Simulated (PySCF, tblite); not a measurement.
# CH₉BrNSi₃ radical: geometry, infrared bands and EPR parameters

Wanted: the infrared bands and EPR parameters of CH₉BrNSi₃ radical (`[SiH2]N(C[SiH3])[SiH2]Br`), by calculation.

Programs: tblite 0.8.0 and PySCF 2.14.0, with density-fitted response routines of our own. Each step states its level of theory. These are calculated values for one molecule in the gas phase, unless marked as measured. Atoms count from 0, in the outputs and in this text.

### 1 The starting structure

15 atoms, charge 0, multiplicity 2; geometry from: force field or distance geometry start.

Bonds of the start (Å): Si0–N1 1.72, N1–C2 1.44, C2–Si3 1.88, N1–Si4 1.76, Si4–Br5 2.23, Si0–H6 1.44, Si0–H7 1.44, C2–H8 1.13, C2–H9 1.09, Si3–H10 1.49, Si3–H11 1.45, Si3–H12 1.49, Si4–H13 1.49, Si4–H14 1.48.

### 2 Geometry optimisation with GFN2-xTB

Job settings and geometry (Å):

```
{"job": {"kind": "relax", "xc": "GFN2-xTB", "basis": "xTB"}, "charge": 0, "multiplicity": 2}
Si     0.550700     1.302500     1.135900
N      0.398700    -0.250800     0.424500
C     -0.450600    -0.274400    -0.733400
Si    -2.199900     0.291900    -0.331900
Si     1.864500    -1.136300     0.029600
Br     3.710000    -0.502000     1.107600
H      0.754700     2.457600     0.305400
H      0.146100     1.513200     2.500000
H     -0.555000    -1.334500    -1.109800
H      0.036200     0.362100    -1.479500
H     -3.111400    -0.338700    -1.329300
H     -2.245800     1.734000    -0.443800
H     -2.634100    -0.224600     0.995100
H      2.116100    -1.032100    -1.436800
H      1.615300    -2.559800     0.344500
```

Started as:

```
$ OMP_NUM_THREADS=1 python probes_run.py task.json out
```

One launch serves the whole session: the jobs run in the order shown.

Log:

```text
step      E/eV     max force
  0    -515.31583    1.509
  1    -515.42107    0.768
  2    -515.49020    0.654
  3    -515.53657    0.722
  4    -515.59900    0.710
  5    -515.64484    0.500
  6    -515.68566    0.536
  7    -515.71673    0.474
  8    -515.74372    0.388
  9    -515.76688    0.406
 10    -515.78663    0.346
 11    -515.80222    0.335
 12    -515.81657    0.295
 13    -515.83145    0.355
 14    -515.84637    0.379
 15    -515.86130    0.463
 16    -515.87536    0.392
 17    -515.88618    0.270
 18    -515.89376    0.218
 19    -515.89929    0.215
 20    -515.90417    0.207
 21    -515.90846    0.168
 22    -515.91132    0.116
 23    -515.91332    0.107
 24    -515.91544    0.108
 25    -515.91799    0.157
 26    -515.92052    0.139
 27    -515.92246    0.121
 28    -515.92415    0.102
 29    -515.92629    0.147
 30    -515.92898    0.214
 31    -515.93143    0.184
 32    -515.93289    0.080
 33    -515.93370    0.082
 34    -515.93458    0.084
 35    -515.93577    0.129
 36    -515.93692    0.119
 37    -515.93772    0.068
 38    -515.93825    0.053
 39    -515.93875    0.058
 40    -515.93920    0.048
 41    -515.93953    0.039
 42    -515.93975    0.035
 43    -515.93997    0.045
 44    -515.94025    0.061
 45    -515.94064    0.067
 46    -515.94109    0.056
 47    -515.94156    0.051
 48    -515.94197    0.048
 49    -515.94230    0.052
 50    -515.94262    0.046
 51    -515.94303    0.051
 52    -515.94373    0.073
 53    -515.94481    0.103
 54    -515.94600    0.103
 55    -515.94687    0.065
 56    -515.94739    0.056
 57    -515.94783    0.066
 58    -515.94857    0.114
 59    -515.94972    0.135
 60    -515.95092    0.093
 61    -515.95173    0.070
 62    -515.95235    0.067
 63    -515.95318    0.128
 64    -515.95471    0.195
 65    -515.95713    0.229
 66    -515.95976    0.179
 67    -515.96162    0.082
 68    -515.96215    0.095
 69    -515.96309    0.107
 70    -515.96386    0.082
 71    -515.96780    0.085
 72    -515.96973    0.109
 73    -515.97104    0.113
 74    -515.97213    0.077
 75    -515.97298    0.083
 76    -515.97407    0.095
 77    -515.97540    0.087
 78    -515.97598    0.099
 79    -515.97683    0.090
 80    -515.97753    0.067
 81    -515.97886    0.051
 82    -515.97942    0.058
 83    -515.98018    0.068
 84    -515.98085    0.071
 85    -515.98180    0.064
 86    -515.98279    0.067
 87    -515.98368    0.067
 88    -515.98432    0.056
 89    -515.98484    0.051
 90    -515.98535    0.052
 91    -515.98604    0.069
 92    -515.98714    0.109
 93    -515.98813    0.118
 94    -515.99040    0.130
 95    -515.99244    0.085
 96    -515.99375    0.103
 97    -515.99442    0.075
 98    -515.99510    0.062
 99    -515.99731    0.109
100    -515.99861    0.121
101    -516.00039    0.113
102    -516.00264    0.086
103    -516.00339    0.064
104    -516.00410    0.071
105    -516.00492    0.058
106    -516.00587    0.096
107    -516.00704    0.077
108    -516.00795    0.052
109    -516.00874    0.061
110    -516.00932    0.062
111    -516.00976    0.075
112    -516.01018    0.056
113    -516.01053    0.033
114    -516.01069    0.028
115    -516.01081    0.025
116    -516.01094    0.027
117    -516.01105    0.024
118    -516.01111    0.013
119    -516.01114    0.011
120    -516.01117    0.015
121    -516.01121    0.017
122    -516.01128    0.021
123    -516.01138    0.021
124    -516.01149    0.023
125    -516.01157    0.019
126    -516.01162    0.017
127    -516.01168    0.018
128    -516.01176    0.020
129    -516.01183    0.023
130    -516.01191    0.028
131    -516.01200    0.026
132    -516.01214    0.026
133    -516.01235    0.027
134    -516.01257    0.030
135    -516.01277    0.035
136    -516.01300    0.037
137    -516.01327    0.043
138    -516.01366    0.058
139    -516.01416    0.074
140    -516.01493    0.079
141    -516.01589    0.069
142    -516.01712    0.075
143    -516.01788    0.099
144    -516.01901    0.063
145    -516.01961    0.046
146    -516.02014    0.057
147    -516.02049    0.041
148    -516.02091    0.035
149    -516.02126    0.024
150    -516.02128    0.050
151    -516.02147    0.032
152    -516.02155    0.022
153    -516.02163    0.020
154    -516.02174    0.018
155    -516.02182    0.022
156    -516.02200    0.026
157    -516.02216    0.021
158    -516.02229    0.023
159    -516.02238    0.023
160    -516.02245    0.015
161    -516.02252    0.015
162    -516.02258    0.014
163    -516.02264    0.016
164    -516.02269    0.018
165    -516.02277    0.022
166    -516.02291    0.026
167    -516.02311    0.026
168    -516.02336    0.026
169    -516.02360    0.035
170    -516.02382    0.044
171    -516.02402    0.041
172    -516.02420    0.028
173    -516.02431    0.022
174    -516.02440    0.023
175    -516.02449    0.029
176    -516.02462    0.029
177    -516.02481    0.032
178    -516.02508    0.034
179    -516.02532    0.034
180    -516.02546    0.027
181    -516.02552    0.016
182    -516.02554    0.010
183    -516.02556    0.007
```

The steps of the relaxation: (not every step is listed)

```tsv
step	energy from step 0 (eV)	largest force (eV/Å)
0	0.0000	1.5087
1	-0.1052	0.7676
2	-0.1744	0.6540
3	-0.2207	0.7216
4	-0.2832	0.7104
5	-0.3290	0.5000
6	-0.3698	0.5362
7	-0.4009	0.4745
8	-0.4279	0.3882
25	-0.6022	0.1572
42	-0.6239	0.0354
59	-0.6339	0.1345
76	-0.6582	0.0953
93	-0.6723	0.1177
110	-0.6935	0.0616
127	-0.6958	0.0180
144	-0.7032	0.0629
161	-0.7067	0.0147
178	-0.7092	0.0342
179	-0.7095	0.0336
180	-0.7096	0.0268
181	-0.7097	0.0163
182	-0.7097	0.0103
183	-0.7097	0.0066
```

Distances of close pairs at the start and the end, largest changes first:

```tsv
bond	before (Å)	after (Å)	change (Å)
N1–Si4	1.757	1.716	-0.041
Si4–H13	1.491	1.451	-0.040
C2–H8	1.130	1.095	-0.035
C2–Si3	1.882	1.911	+0.029
Si3–H10	1.491	1.463	-0.028
Si4–H14	1.479	1.453	-0.026
Si3–H12	1.489	1.463	-0.026
Si0–H6	1.437	1.460	+0.023
```

The end geometry stands in the next job.

### 3 Harmonic vibrations with GFN2-xTB

Job settings and geometry (Å):

```
{"job": {"kind": "ir", "xc": "GFN2-xTB", "basis": "xTB"}, "charge": 0, "multiplicity": 2}
Si     1.246550     1.799493     0.139774
N      0.737506     0.211311    -0.348686
C     -0.542894     0.026609    -1.020535
Si    -2.003212    -0.239306     0.182888
Si     1.640166    -1.139451     0.205246
Br     1.409864    -1.387778     2.400840
H      0.664275     2.749098    -0.804479
H      0.926614     2.056199     1.542271
H     -0.461845    -0.824214    -1.704448
H     -0.733125     0.906088    -1.641902
H     -3.220250    -0.290075    -0.626816
H     -2.034820     0.882687     1.121315
H     -1.804655    -1.499554     0.898590
H      3.052344    -0.874059     0.000815
H      1.119069    -2.369058    -0.366786
```

Log:

```text
mode    cm-1     km/mol
  1      29.0      2.74
  2      41.2      1.02
  3      82.4      4.94
  4     116.0      1.17
  5     119.3      0.20
  6     149.1      4.81
  7     211.3      8.01
  8     283.4      5.05
  9     308.1      8.31
 10     411.4     18.10
 11     490.6     59.28
 12     503.9     56.94
 13     511.6     27.13
 14     555.7     56.64
 15     589.6     19.77
 16     626.3     21.18
 17     643.3     47.41
 18     722.0     58.41
 19     739.0    202.64
 20     742.3    237.18
 21     760.6    127.97
 22     764.2    214.29
 23     781.2    326.80
 24     786.8    216.55
 25     792.3    336.65
 26     966.3    154.76
 27    1133.6     91.23
 28    1236.9     78.44
 29    1269.7     13.63
 30    1485.0      0.92
 31    2258.5    134.46
 32    2270.7    194.36
 33    2274.0    122.28
 34    2278.2    325.54
 35    2280.6    687.99
 36    2345.0    336.61
 37    2362.2    199.14
 38    2912.2     50.36
 39    2935.3     37.90
```

The strongest bands and the atoms that carry them (share of the mass-weighted mode):

```tsv
cm⁻¹	km/mol	atoms
742	237.2	H14 43 %, H13 37 %
764	214.3	H14 21 %, H13 15 %
781	326.8	H12 49 %, H11 31 %
787	216.6	C2 17 %, H8 16 %, H11 16 %, H10 15 %
792	336.6	H10 27 %, H12 21 %, H11 10 %
2278	325.5	H12 44 %, H11 36 %, H10 13 %
2281	688.0	H12 38 %, H10 31 %, H11 15 %
2345	336.6	H14 81 %, H13 14 %
```

### 4 EPR parameters: B3LYP/def2-TZVP-core+pcH-1

Settings changed since step 3:

```diff
@@ -1,2 +1,2 @@
-{"job": {"kind": "ir", "xc": "GFN2-xTB", "basis": "xTB"}, "charge": 0, "multiplicity": 2}
+{"job": {"kind": "epr", "basis": "pcH-1"}, "charge": 0, "multiplicity": 2}
 Si     1.246550     1.799493     0.139774
```

With the program's defaults for keys left out, this is: UKS B3LYP, def2-TZVP-core on Br, pcH-1 on C H N Si, non-relativistic, mean-field spin-orbit, GIAO.

Log:

```text
UKS, coarse grid
  cycle   1  E = -3540.93911389  |g| = 1.59e+00
  cycle   2  E = -3540.86704279  |g| = 7.21e-01
  cycle   3  E = -3540.85745871  |g| = 6.29e-01
  cycle   4  E = -3541.01186438  |g| = 9.78e-02
  cycle   5  E = -3541.01443086  |g| = 2.67e-02
  cycle   6  E = -3541.01472639  |g| = 8.87e-03
  cycle   7  E = -3541.01476706  |g| = 1.47e-03
  cycle   8  E = -3541.01476717  |g| = 6.68e-04
UKS, final grid
  cycle   1  E = -3541.01475014  |g| = 7.08e-04
  cycle   2  E = -3541.01474998  |g| = 9.55e-04
  cycle   3  E = -3541.01475038  |g| = 1.66e-04
  cycle   4  E = -3541.01475039  |g| = 5.29e-05
  cycle   5  E = -3541.01475040  |g| = 2.14e-05
E = -3541.01475040 Eh   <S^2> = 0.7514 (exact 0.7500)
g shifts (ppm)      1          2          3
  rmc          -139       -139       -139
  gc             29         71         40
  oz_so       -2128       1058       2518
  total       -2239        991       2419
hyperfine (MHz)  atom isotope    a_iso     a_fc   dipolar eigenvalues
    0  29Si    -499.35    -500.36   -162.81     79.59     83.22
    1   14N      18.17      18.14     -3.28     -3.05      6.33
    2   13C      21.06      21.07     -2.55     -2.18      4.73
    3  29Si      -1.56      -1.57     -3.12      1.38      1.75
    4  29Si      -3.79      -3.80     -2.24      0.64      1.60
    5  79Br       7.43       7.24     -4.00     -3.49      7.49
    6    1H      28.60      28.59     -8.96      0.40      8.56
    7    1H     102.08     102.07     -9.16      1.72      7.44
    8    1H      -0.28      -0.28     -2.15     -1.06      3.21
    9    1H       7.87       7.86     -3.03     -0.92      3.94
   10    1H       1.13       1.13     -0.70     -0.40      1.10
   11    1H       1.25       1.25     -1.57     -1.05      2.62
   12    1H      -0.57      -0.57     -0.68     -0.60      1.28
   13    1H      -1.10      -1.10     -3.18     -1.77      4.94
   14    1H       4.92       4.92     -1.17     -0.99      2.16
```

Wall time 4.2 min (1 thread of Intel Xeon Platinum 8259CL at 2.50GHz, shared host); peak memory 1.5 GiB.

Principal g values 2.00008, 2.00331, 2.00474; g(iso) = 2.00271, against 2.00232 for a free electron.

Mean a(iso) over the nuclei that a row names, and the largest dipolar term of the row (other rows stand at the frozen geometry):

```tsv
nuclei	isotope	a(iso) (MHz)	a(iso) (G, at g = 2.0023)	largest dipolar term (MHz)
Si0	29Si	-499.3	-178.2	-162.8
H6, H7	1H	65.3	23.3	-9.2
C2	13C	21.1	7.5	4.7
N1	14N	18.2	6.5	6.3
Br5	79Br	7.4	2.7	7.5
H8, H9	1H	3.8	1.4	3.9
Si4	29Si	-3.8	-1.4	-2.2
H13, H14	1H	1.9	0.7	4.9
Si3	29Si	-1.6	-0.6	-3.1
H10, H11, H12	1H	0.6	0.2	2.6
```

Mulliken spin populations:

Si0 0.90; N1 0.03; C2 0.01; Si3 0.01; Si4 0.00; Br5 0.00; H6 0.00; H7 0.04; H8 0.00; H9 0.00; H10 0.00; H11 0.00; H12 0.00; H13 0.00; H14 0.00

In first order the couplings over 0.8 MHz of 1H, 14N, 79Br give 324 distinct lines over 71.6 G, if the averaged nuclei exchange fast; the same motion can average rows kept apart here too.

The fields below are evaluated on a grid from the run's orbitals.

ELF in a plane through or near 5 of the atoms.

Ten even steps from ' ' (0.00) to '@' (1.00):
```
                                                        
                                                        
                      ..==##**--                        
              ::--::::**@@@@@@@@**                      
            ++%%%%##**%%@@@@@@@@##..                    
          ::%%@@@@@@##%%@@@@@@%%::                      
          ::##@@@@@@==..==++==                          
            ..==****++++++::  ..****::                  
          ....    ..**%%##**==++##**::    ..::::        
      --%%@@@@@@==::##**::##%%..--##==::++@@@@@@==      
      **@@@@@@@@%%::++%%##****::**%%++==@@@@@@@@##..    
      **@@@@@@@@====::::--..::++****--++@@@@@@@@%%..    
      ..##@@@@##::..::##==    ........::##@@@@@@++      
          ......++@@@@@@@@::            ..--==--        
                ++@@@@@@@@++                            
                ::%%@@@@%%::                            
                  ..::--..                              
                                                        
                                                        
                                                        
```
The map spans 11.7 Å across and 11.0 Å up, centred on the molecule. Atoms in the plane (x, y in Å): N1 (-0.6, 0.3), C2 (0.7, 0.1), H6 (-0.2, 2.9), H13 (-3.1, -0.5), H14 (-1.3, -2.2).

log10 of the density (e/Å³) in the same plane.

Ten even steps from '0' (-4.0) to '9' (0.9):
```
0000000000000000000000000000
0000000001112221100000000000
0000001122333433210000000000
0000012334455654321000000000
0000123445667876432000000000
0000123456678876432100000000
0000234566777665543221000000
0001234456777666665432211000
0012344556788877776544332100
0023456666799889876665543210
0123568877788888887666653210
0123568889877667776677654210
0013456778876555555555543210
0012334567886544444444332100
0000123456776443333322211000
0000012344554332222111000000
0000001123332211000000000000
0000000001111000000000000000
0000000000000000000000000000
0000000000000000000000000000
```
The map spans 11.7 Å across and 11.0 Å up, centred on the molecule. Atoms in the plane (x, y in Å): N1 (-0.6, 0.3), C2 (0.7, 0.1), H6 (-0.2, 2.9), H13 (-3.1, -0.5), H14 (-1.3, -2.2).

On the surface of density 0.002 e/bohr³ the electrostatic potential runs from -0.54 V near Br5 to 1.23 V near H14.

The spin density lies nearest to Si0 64 %; H7 12 %; H6 8 %; N1 7 %.

### 5 Summary of results

```
                                                                  quantity                    value
                                 strongest single infrared mode (GFN2-xTB)    2281 cm⁻¹, 688 km/mol
                                              zero-point energy (GFN2-xTB)            56.9 kcal/mol
                                                            g(iso) (B3LYP)                  2.00271
                                                                      ⟨S²⟩       0.751 (exact 0.75)
                                        largest a(iso) (averaged by class)  29Si on Si0, -499.3 MHz
potential on the surface of density 0.002 e/bohr³, 1st and 99th percentile       -0.54 V and 1.23 V
```

In words: Over 183 steps the energy fell by 0.710 eV; of the close pairs, N1–Si4 changed most, 1.757 to 1.716 Å. All 39 modes are real, so the xTB geometry is a minimum. GFN2-xTB is a fitted tight-binding method: band positions and strengths are rough. Its intensities can rank the bands wrongly. Si0 carries the largest spin population, 0.90 e. The isotropic g lies 0.4 ppt above the free-electron value. The hyperfine terms hold no scalar relativity, which the heavier nuclei need. These values are for one conformer; the search (at its own cheap level) found 2 more, at 0.01, 1.32 kcal/mol (those within 0.05 may be mirror or relabelled copies), and measured spectra average over such forms.
